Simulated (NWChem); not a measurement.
Species: acetate (C₂H₃O₂ anion); SMILES CC(=O)[O-]

Results from NWChem. Sets without diffuse functions describe the anion's extra electron poorly. All runs use the structure optimised with B3LYP/def2-SVPD. Total energies compare along this basis series because the functional is fixed.

```tsv
level	basis functions	energy (Ha)	highest occupied level (eV)	orbital gap (eV)	relative time
PBE0/def2-SVP	71	-228.0808	-0.20	7.08	1
PBE0/def2-SVPD	110	-228.1206	-1.24	6.10	3
PBE0/def2-TZVP	142	-228.3599	-0.91	6.76	8
PBE0/def2-TZVPP	166	-228.3610	-0.92	6.79	10
```

The last column is a rough cost ratio, cheapest run = 1.
